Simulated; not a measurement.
# CoSiW: what a guessed cell relaxes into, part 2 of 2

The task: take a trial cell of CoSiW to zero force and stress.

DFT PBE, scalar-relativistic, plane waves, PAW. Earlier steps stand in the parts before.

**4. Relaxation on the finer mesh**

The end of the coarse run is made exact in the group found at a tolerance of 0.06 Å and reduced to its primitive cell.

The input, input.yaml:

```yaml
crystal:
  lattice:
    - [3.3650268186, 0.0, 0.0]
    - [0.0, 3.3650268186, 0.0]
    - [0.0, 0.0, 4.3250756583]
  atoms:
    - { symbol: Co, position: [0.0, 0.0, 0.5], spin: 1.19 }
    - { symbol: Si, position: [0.0, 0.0, 0.0] }
    - { symbol: W, position: [0.5, 0.5, 0.0] }
basis:
  ecutwfc: 420
kpoints:
  mp_grid: { grid: [14, 14, 12] }
hamiltonian:
  xc: pbe
scf:
  occupations: { method: gaussian, width: 0.1 }
output:
  forces: true
  stress: true
  eigenvalues: true
  populations: true
  write_density: true
  write_potential: true
  elf: true
  volumetric_format: npy
magnetization:
  spin_polarized: true
relax:
  adjacent_minimum: "off"
  f_tol: 0.01
  max_steps: 80
  cell: { stress_tol: 0.05 }
```

On the command line:

```
$ dft run input.yaml --threads 1 --pin off --max-ram 2560MiB --backend cpu --events-out ev --progress --plain --runs-dir out
```

The program printed, shortened:

```text
Warning: RAYON_NUM_THREADS=1 ignored (pool sized by the plan → 1); use --threads N
[...]
Pseudopotentials: kind: paw
Pseudopotential: Co, paw, valence charge 17, recommended cutoff 420 eV (normal), Co.paw
Pseudopotential: Si, paw, valence charge 4, recommended cutoff 420 eV (normal), Si.paw
Pseudopotential: W, paw, valence charge 14, recommended cutoff 420 eV (normal), W.paw
Functional definition: PBE
[...]
Crystal: 3 atoms, lattice volume = 48.975 Å³
Basis set: ecut = 420 eV, 967 PW (Γ), exchange–correlation on 48×48×60 points (8 copies of the dense FFT grid, shifted against one another)
Bands: 23, of which v1, the nominal top of the filled ones, is band 18 counted from 1 (17 counted from 0)
Symmetry: 16 space group operations
Space group: P4/mmm (ITA 123), of the structure as read, at distance tolerance 3.7e-5 Å
[...]
       -0.028642      -0.000000       0.000000
       -0.000000      -0.028642      -0.000000
        0.000000      -0.000000       0.038175
  P = ⅓ Tr σ = -0.0064 GPa (-0.064 kbar)
--- Band table (eV; the first three rows and the last of 504) ---
[... band rows left out ...]
[...]
--- Relaxed structure (2 steps of the walk, 2 accepted, 1 SCFs on fresh bases) ---
  F+E_penalty+E_count = -16143.93481674 eV   max|allowed force component| = 8.901e-28 eV/Å   (the final SCF, on the basis selected at the relaxed cell)
  cell:  # Å, volume = 49.0360 Å³
    - [3.3668174401197217, 0.0, 0.0]
    - [0.0, 3.3668174401197217, 0.0]
    - [0.0, 0.0, 4.325893887775468]
  atoms:
    - { symbol: Co, position: [-3.2603842997718584e-38, -9.315383713633879e-39, 0.5000000000000001] }
    - { symbol: Si, position: [9.315383713633879e-39, -9.315383713633879e-39, 0.0] }
    - { symbol: W, position: [0.5, 0.5, 0.0] }
--- Löwdin populations: 3 sites ---
  site symbol       q [e]    m [muB]
     0     Co     16.5176     1.1834
     1     Si      4.2081    -0.0106
     2      W     13.8403    -0.0961
  spilling = 0.012399 (of n_electrons = 35.000000)
```

Run time: 2.2 min. Hardware: 1 thread of Intel Xeon Platinum 8259CL at 2.50GHz (Skylake/Cascade Lake), shared host; peak memory 0.76 GiB.

The steps of the relaxation:

```csv
step,E - E(step 1) (eV/cell),largest force component (eV/Å),pressure (GPa),volume (Å³)
1,0.0000,0.0000,0.19,48.97
2,0.0000,0.0000,-0.01,49.04
3,0.0000,0.0000,-0.01,49.04
```

Step 1 is the start. Step 3 repeats the geometry before it on a plane-wave basis chosen anew for that cell, so its energy need not be comparable with the rows above.

|  | before | after | change |
| --- | --- | --- | --- |
| a (Å) | 3.365 | 3.367 | +0.1 % |
| b (Å) | 3.365 | 3.367 | +0.1 % |
| c (Å) | 4.325 | 4.326 | 0.0 % |
| volume (Å³/atom) | 16.32 | 16.35 | +0.1 % |
| shortest distance (Å) | 2.163 | 2.163 | 0.0 % |
| space group (0.01 Å) | P4/mmm | P4/mmm | same |

Forces and stress were held to the start's 16 operations: a distortion of lower symmetry was not tested.

By site:

| atom | moment in the atom's sphere (μB) | Löwdin electrons |
| --- | --- | --- |
| Co1 | 1.13 | 16.52 |
| Si2 | -0.01 | 4.21 |
| W3 | -0.05 | 13.84 |

The Löwdin counts miss 0.43 of the 35 electrons, which the atomic orbitals do not span, so they are no charges.

Density in a lattice plane of the grid's cell (edges 3.37 and 4.33 Å, at 1.000 of the third edge), which holds Co and Si.

Ten even steps from ' ' (0.07 e/Å³) to '@' (57.09 e/Å³):
```
                                    
                                    
                                    
                                    
                                    
                                    
                                    
::..                              ..
**==::                          ::==
@@**::                          ::**
**==::                          ::==
::..                              ..
                                    
                                    
                                    
                                    
                                    
                                    
                                    
                                    
```
Columns run along the first of these edges and rows up along the second, over one cell in 18 and 20 even steps from the bottom left corner. Atoms in the plane (fractional): Co at (1.00, 0.50), Si at (0.00, 0.00).

ELF in the same plane.

Ten even steps from '0' (0.09) to '9' (0.98):
```
211356654445665311
123466544344566432
445565543334556554
555554432223445555
333333322222333333
111111111111111111
321100011111000112
764100001110000146
997310000100001379
998410000000001489
997310000100001379
764100001110000146
321100011111000112
111111111111111111
333333322222333333
555554432223445555
445565543334556554
123466544344566432
211356654445665311
521356654445665312
```
Columns run along the first of these edges and rows up along the second, over one cell in 18 and 20 even steps from the bottom left corner. Atoms in the plane (fractional): Co at (1.00, 0.50), Si at (0.00, 0.00).

Both are smooth fields of the valence electrons: close to the nuclei they are not physical.

Spin density (up less down) in a lattice plane of the grid's cell (edges 3.37 and 4.33 Å, at 1.000 of the third edge), which holds Co and Si.

Values in e/Å³, 12 rows by 10 columns:
```
 0.00  0.00  0.00  0.00  0.00  0.00  0.00  0.00  0.00  0.00
-0.01 -0.01 -0.01  0.00  0.00  0.00  0.00  0.00 -0.01 -0.01
-0.01 -0.01  0.00  0.00  0.00  0.00  0.00  0.00  0.00 -0.01
 0.05  0.05  0.03  0.01  0.00  0.00  0.00  0.01  0.03  0.05
 0.84  0.53  0.22  0.04  0.01  0.00  0.01  0.04  0.22  0.53
 4.90  2.20  0.51  0.07  0.01  0.00  0.01  0.07  0.51  2.20
 0.84  0.53  0.22  0.04  0.01  0.00  0.01  0.04  0.22  0.53
 0.05  0.05  0.03  0.01  0.00  0.00  0.00  0.01  0.03  0.05
-0.01 -0.01  0.00  0.00  0.00  0.00  0.00  0.00  0.00 -0.01
-0.01 -0.01 -0.01  0.00  0.00  0.00  0.00  0.00 -0.01 -0.01
 0.00  0.00  0.00  0.00  0.00  0.00  0.00  0.00  0.00  0.00
 0.00  0.00  0.00  0.01  0.00  0.00  0.00  0.01  0.00  0.00
```
Columns run along the first of these edges and rows up along the second, over one cell in 10 and 12 even steps from the bottom left corner. Atoms in the plane (fractional): Co at (1.00, 0.50), Si at (0.00, 0.00).

Outside the cores ELF peaks at 0.69 beside Si, off the lines to its neighbours, 1.0 Å from Si.

**5. A further run, with the input changed**

The input, input.yaml:

```yaml
crystal:
  lattice:
    - [3.3668174401, 0.0, 0.0]
    - [0.0, 3.3668174401, 0.0]
    - [0.0, 0.0, 4.3258938878]
  atoms:
    - { symbol: Co, position: [0.0, 0.0, 0.5], spin: 1.19 }
    - { symbol: Si, position: [0.0, 0.0, 0.0] }
    - { symbol: W, position: [0.5, 0.5, 0.0] }
basis:
  ecutwfc: 420
kpoints:
  mp_grid: { grid: [14, 14, 12] }
hamiltonian:
  xc: pbe
scf:
  occupations: { method: gaussian, width: 0.1 }
  max_iter: 50
output:
  forces: true
  eigenvalues: true
  stress: true
magnetization:
  spin_polarized: true
total_charge: 0.5
```

On the command line:

```
$ dft run input.yaml --threads 1 --pin off --max-ram 2560MiB --backend cpu --events-out ev --progress --plain --runs-dir out
```

The program printed, shortened:

```text
Warning: RAYON_NUM_THREADS=1 ignored (pool sized by the plan → 1); use --threads N
[...]
[... 5 set-up lines as earlier in the session ...]
[...]
Crystal: 3 atoms, lattice volume = 49.036 Å³
Basis set: ecut = 420 eV, 967 PW (Γ), exchange–correlation on 48×48×60 points (8 copies of the dense FFT grid, shifted against one another)
Bands: 22, of which v1, the nominal top of the filled ones, is band 17 counted from 1 (16 counted from 0)
[... 2 set-up lines as earlier in the session ...]
[...]
SCF converged after 13 iterations
Magnetization: 1.3475 μB (17.9238 up, 16.5762 down)
Absolute magnetization: 1.6803 μB (∫|ρ↑−ρ↓|, with the PAW one-centre terms)
Spin contamination: 0.0888 ħ² per cell (⟨S²⟩ above its minimum at these occupations)
Per-site moments (μB) at R_I (Å): [(1.392205948876549, 0.8922156143587501), (-0.009153582411316495, 0.8922156143587501), (-0.03037162826255834, 0.982038520201135)]
Free energy (F): -16150.710993 eV
[...]
E sigma→0 (E₀):  -16150.705832 eV
Entropy (-TS):   -0.010321 eV (-3.440 meV/atom)
Fermi energy:    13.407742 eV
[...]
--- Forces (eV/Å), atoms counted from 1 ---
  atom   1  Co     0.00000000     0.00000000     0.00000000
  atom   2  Si    -0.00000000     0.00000000     0.00000000
  atom   3  W      0.00000000    -0.00000000    -0.00000000
[...]
--- Stress (GPa, compression-positive) ---
        8.346760      -0.000000       0.000000
       -0.000000       8.346760      -0.000000
        0.000000      -0.000000       6.999763
  P = ⅓ Tr σ = 7.8978 GPa (78.978 kbar)
--- Band table (eV; the first three rows and the last of 504) ---
[... band rows left out ...]
[...]
```

Wall time 43 s (1 thread of Intel Xeon Platinum 8259CL at 2.50GHz (Skylake/Cascade Lake), shared host); peak memory 0.73 GiB.

**6. A look at that input**

This run ends as converged. Convergence says nothing about whether the input makes sense.

The suspect setting: total_charge is 0.5. With this charge the calculation describes a differently charged system.

To undo it: delete total_charge (the default then holds).

| run | ending | energy change | pressure (GPa) | gap (eV) | abs. moment (μB) | force (eV/Å) | cycles | time |
| --- | --- | --- | --- | --- | --- | --- | --- | --- |
| step 4 | converged | - | 0.0 | 0.00 | 1.38 | 0.00 | - | 2.2 min |
| altered | converged | not comparable | 7.9 | 0.00 | 1.68 | 0.00 | 13 | 43 s |

Total energies don't compare across a change of charge; the pressure goes from 0.0 to 7.9 GPa and the absolute moment goes from 1.38 to 1.68 μB. A charged periodic cell is neutralised by a uniform background, so its energy and pressure also depend on the cell's size.

**7. Results**

This closing draws on all 2 parts. Changes of volume or cell count from the first structure of part 1.

```
                              quantity                                                                      value
symmetry at the end (tolerance 0.05 Å)                                               space group P4/mmm (No. 123)
                     conventional cell  a = 3.367 Å, b = 3.367 Å, c = 4.326 Å, α = 90.00°, β = 90.00°, γ = 90.00°
                                volume                                                              16.35 Å³/atom
              energy over the elements                                                              +0.95 eV/atom
                       gap on the mesh                                                               none (metal)
                          total moment                                                               1.05 μB/cell
```

What this shows: The space group P4/mmm (No. 123) is kept, and the volume per atom grows by 7.4 % from the first guess. The formation energy is positive, so the separate elements lie lower. No finished test with a distortion of lower symmetry is shown, so the end may be a saddle point. Spin-orbit coupling is left out for W. Other magnetic orders were not searched.
